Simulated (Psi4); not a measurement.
**AlCNClOF (SMILES O=C=[N][Al]([F])[Cl]): SVWN5/cc-pVDZ**

Aim: the vertical ionisation energy of AlCNClOF at SVWN5/cc-pVDZ, from 2 runs. 

The results are computed with Psi4 1.11.

1 further run of the same task is left out (set aside as unsound or not needed). Runs told in other sessions of the task aren't counted.

### Step 1. Starting point

AlCNClOF: 6 atoms, total charge 0, spin state singlet. As SMILES, `O=C=[N][Al]([F])[Cl]`. The coordinates come from a PBE0-D4/def2-TZVP relaxation. This is one conformer, not always the lowest.

Bond lengths: O1–C2 1.162 Å, C2–N3 1.197 Å, N3–Al4 1.741 Å, Al4–F5 1.632 Å, Al4–Cl6 2.064 Å. Angles: O1–C2–N3 179.5°, C2–N3–Al4 174.7°, N3–Al4–F5 119.2°, N3–Al4–Cl6 121.4°, F5–Al4–Cl6 119.4°.

### Step 2. Energy and gradient at SVWN5/cc-pVDZ

calclfno.inp

```
memory 2200 mb

molecule {
  0 1
  O     -1.726000    -0.301300     2.353900
  C     -1.034500    -0.244700     1.421600
  N     -0.321400    -0.196300     0.461800
  Al     0.694800     0.033100    -0.933400
  F      1.379200    -1.268200    -1.642400
  Cl     1.050000     1.913400    -1.707800
  symmetry c1
}

set basis cc-pVDZ
set puream true
set e_convergence 1e-09
set d_convergence 1e-08
set scf_type pk
set dft_radial_points 99
set dft_spherical_points 590

energy_value, wavefunction = gradient("scf", dft_functional={"name": "SVWN5", "x_functionals": {"LDA_X": {}}, "c_functionals": {"LDA_C_VWN": {}}}, return_wfn=True)
oeprop(wavefunction, "MULLIKEN_CHARGES", "MAYER_INDICES", "QUADRUPOLE")
```

Run with:

```console
psi4 calclfno.inp calclfno.out -n 1
```

calclfno.out, shortened:

```text
[...]
  Running in c1 symmetry.
[...]
  Nuclear repulsion =  298.716656571062970
[...]
  Multiplicity = 1
[...]
  Nalpha       = 30
  Nbeta        = 30
[...]
    Number of basis functions: 92
[...]
   @RKS iter   1:  -965.91096389132929   -1.00484e-01   1.04479e-02 DIIS/ADIIS
[...]
   @RKS iter  13:  -966.29342102133660   -1.47793e-12   5.69573e-09 DIIS
[...]
    Orbital Energies [Eh]
    ---------------------
    Doubly Occupied:
       1A   -100.321894     2A    -55.206555     3A    -24.093077
       4A    -18.670766     5A    -13.890634     6A     -9.926741
       7A     -9.152390     8A     -7.008899     9A     -7.003665
      10A     -7.002618    11A     -3.989404    12A     -2.622401
      13A     -2.619353    14A     -2.618345    15A     -1.062801
      16A     -1.028624    17A     -0.861298    18A     -0.763585
      19A     -0.526863    20A     -0.455692    21A     -0.433133
      22A     -0.432257    23A     -0.421002    24A     -0.385362
      25A     -0.376133    26A     -0.360750    27A     -0.320098
      28A     -0.314293    29A     -0.290626    30A     -0.283446
[...]
  @RKS Final Energy:  -966.29342102133660
   => Energetics <=
    Nuclear Repulsion Energy =            298.7166565710629698
    One-Electron Energy =               -1934.8887237546000506
    Two-Electron Energy =                 743.7741579976841422
    DFT Exchange-Correlation Energy =     -73.8955118354835747
    Empirical Dispersion Energy =           0.0000000000000000
    VV10 Nonlocal Energy =                  0.0000000000000000
    Total Energy =                       -966.2934210213365986
[...]
  -Total Gradient:
     Atom            X                  Y                   Z
    ------   -----------------  -----------------  -----------------
       1        0.015816928356     0.001395497074    -0.021345035526
       2        0.002207880642    -0.000170295464    -0.002920252625
       3       -0.012603482974    -0.000008072653     0.016814360149
       4        0.007625920169    -0.015140880494    -0.007767607200
       5       -0.011508810934     0.021635325593     0.011945658494
       6       -0.001555461615    -0.007713773385     0.003295969671
[...]
 Multipole Moments:
 ------------------------------------------------------------------------------------
     Multipole            Electronic (a.u.)      Nuclear  (a.u.)        Total (a.u.)
 ------------------------------------------------------------------------------------
 L = 1.  Multiply by 2.5417464519 to convert [e a0] to [Debye]
 Dipole X            :          2.1104255           -2.0728114            0.0376142
 Dipole Y            :         -0.0028563            0.1651548            0.1622985
 Dipole Z            :         -2.8192876            2.7443706           -0.0749171
 Magnitude           :                                                    0.1826697
 L = 2.  Multiply by 1.3450342976 to convert [e a0^2] to [Debye ang]
 Quadrupole XX       :       -277.6517672          243.9070288          -33.7447384
 Quadrupole XY       :        -71.4929810           72.1579467            0.6649658
[...]
  Mulliken Charges: (a.u.)
   Center  Symbol    Alpha    Beta     Spin     Total
       1     O     4.04497  4.04497  0.00000 -0.08995
       2     C     2.94185  2.94185  0.00000  0.11631
       3     N     3.57238  3.57238  0.00000 -0.14477
       4    AL     6.24079  6.24079  0.00000  0.51841
       5     F     4.64521  4.64521  0.00000 -0.29042
       6    CL     8.55479  8.55479  0.00000 -0.10958
   Total alpha = 30.00000, Total beta = 30.00000, Total charge =  0.00000
  Mayer Bond Indices:
[...]
```

Run time: 33 s. Hardware: 1 thread of Intel Xeon 6975P-C (Granite Rapids), shared host; peak memory 0.62 GiB.

### Step 3. The doublet cation at the same level

calclfno.xyz

```xyz
6
CAlClFNO
O     -1.726000    -0.301300     2.353900
C     -1.034500    -0.244700     1.421600
N     -0.321400    -0.196300     0.461800
Al     0.694800     0.033100    -0.933400
F      1.379200    -1.268200    -1.642400
Cl     1.050000     1.913400    -1.707800
```

calc.py

```python
import psi4

psi4.set_memory(2200000000)
psi4.set_num_threads(1)
psi4.core.set_output_file('calclfno.out', False)

with open('calclfno.xyz') as f:
    atoms = ''.join(f.readlines()[2:])
geom = psi4.geometry('1 2\n' + atoms + 'symmetry c1')

psi4.set_options({
    'basis': 'cc-pVDZ',
    'reference': 'uks',
    'puream': True,
    'e_convergence': 1e-09,
    'd_convergence': 1e-08,
    'scf_type': 'pk',
    'dft_radial_points': 99,
    'dft_spherical_points': 590,
    'maxiter': 100,
})

result, w = psi4.gradient('scf', dft_functional={"name": "SVWN5", "x_functionals": {"LDA_X": {}}, "c_functionals": {"LDA_C_VWN": {}}}, return_wfn=True)
print('gradient / Eh bohr^-1')
print(result.np.round(6))
print(f'energy = {w.energy():.10f} Eh')
```

Run with:

```console
python calc.py
```

calclfno.out, shortened:

```text
[...]
  Running in c1 symmetry.
[...]
  Nuclear repulsion =  298.716656571062970
[...]
  Multiplicity = 2
[...]
  Nalpha       = 30
  Nbeta        = 29
[...]
    Number of basis functions: 92
[...]
   @UKS iter   1:  -965.43894138893506    3.71538e-01   1.02462e-02 DIIS/ADIIS
[...]
   @UKS iter  19:  -965.89032726276423   -1.59162e-11   5.86515e-09 DIIS
[...]
   @S^2 Observed:                7.522666979E-01
[...]
  @UKS Final Energy:  -965.89032726276423
   => Energetics <=
    Nuclear Repulsion Energy =            298.7166565710629698
    One-Electron Energy =               -1920.9449592513492462
    Two-Electron Energy =                 729.8412539490366271
    DFT Exchange-Correlation Energy =     -73.5032785315144963
    Empirical Dispersion Energy =           0.0000000000000000
    VV10 Nonlocal Energy =                  0.0000000000000000
    Total Energy =                       -965.8903272627642309
  UHF NO Occupations:
  HONO-2 :   28  A 1.9998125
  HONO-1 :   29  A 1.9994193
[...]
 Multipole Moments:
 ------------------------------------------------------------------------------------
     Multipole            Electronic (a.u.)      Nuclear  (a.u.)        Total (a.u.)
 ------------------------------------------------------------------------------------
 L = 1.  Multiply by 2.5417464519 to convert [e a0] to [Debye]
 Dipole X            :          1.5628476           -2.0728114           -0.5099637
 Dipole Y            :          0.2440481            0.1651548            0.4092029
 Dipole Z            :         -2.1265891            2.7443706            0.6177815
 Magnitude           :                                                    0.8995354
[...]
  -Total Gradient:
     Atom            X                  Y                   Z
    ------   -----------------  -----------------  -----------------
       1        0.007044894709     0.000809297185    -0.009539255219
       2        0.021723891334     0.001972702769    -0.029320447805
       3       -0.011756091006    -0.003215796489     0.016180607618
       4       -0.008708174679    -0.004415648469     0.012352170213
       5       -0.008512223544     0.018449727592     0.008447730438
       6        0.000190540562    -0.013602680407     0.001902496675
[...]
```

Standard output:

```text
gradient / Eh bohr^-1
[[ 0.007045  0.000809 -0.009539]
 [ 0.021724  0.001973 -0.02932 ]
 [-0.011756 -0.003216  0.016181]
 [-0.008708 -0.004416  0.012352]
 [-0.008512  0.01845   0.008448]
 [ 0.000191 -0.013603  0.001902]]
energy = -965.8903272628 Eh
```

Wall time 38 s (1 thread of Intel Xeon 6975P-C (Granite Rapids), shared host); peak memory 0.62 GiB.

### Step 4. Outcome

At SVWN5/cc-pVDZ:

| quantity | value |
| --- | --- |
| singlet AlCNClOF: total energy | -966.29342 Eh |
| singlet AlCNClOF: dipole moment | 0.46 D |
| singlet AlCNClOF: HOMO energy | -7.71 eV |
| singlet AlCNClOF: LUMO energy | -2.07 eV |
| singlet AlCNClOF: HOMO–LUMO gap | 5.65 eV |
| singlet AlCNClOF: largest force on an atom | 1.402 eV/Å |
| doublet cation: total energy | -965.89033 Eh |
| doublet cation: HOMO energy (highest over α and β) | -14.29 eV |
| doublet cation: LUMO energy (lowest over α and β) | -14.11 eV |
| doublet cation: ⟨S²⟩ | 0.752 |
| doublet cation: largest force on an atom | 1.879 eV/Å |
| vertical ionisation energy (to the doublet cation) | 10.969 eV |

**Reading.** Removing an electron at fixed nuclei costs 10.97 eV (1058 kJ/mol). The largest force (singlet AlCNClOF) is 1.40 eV/Å: the shape isn't a stationary point for this species at this level. −ε(HOMO) before ionisation, 7.71 eV, is 3.26 eV below this ionisation energy.
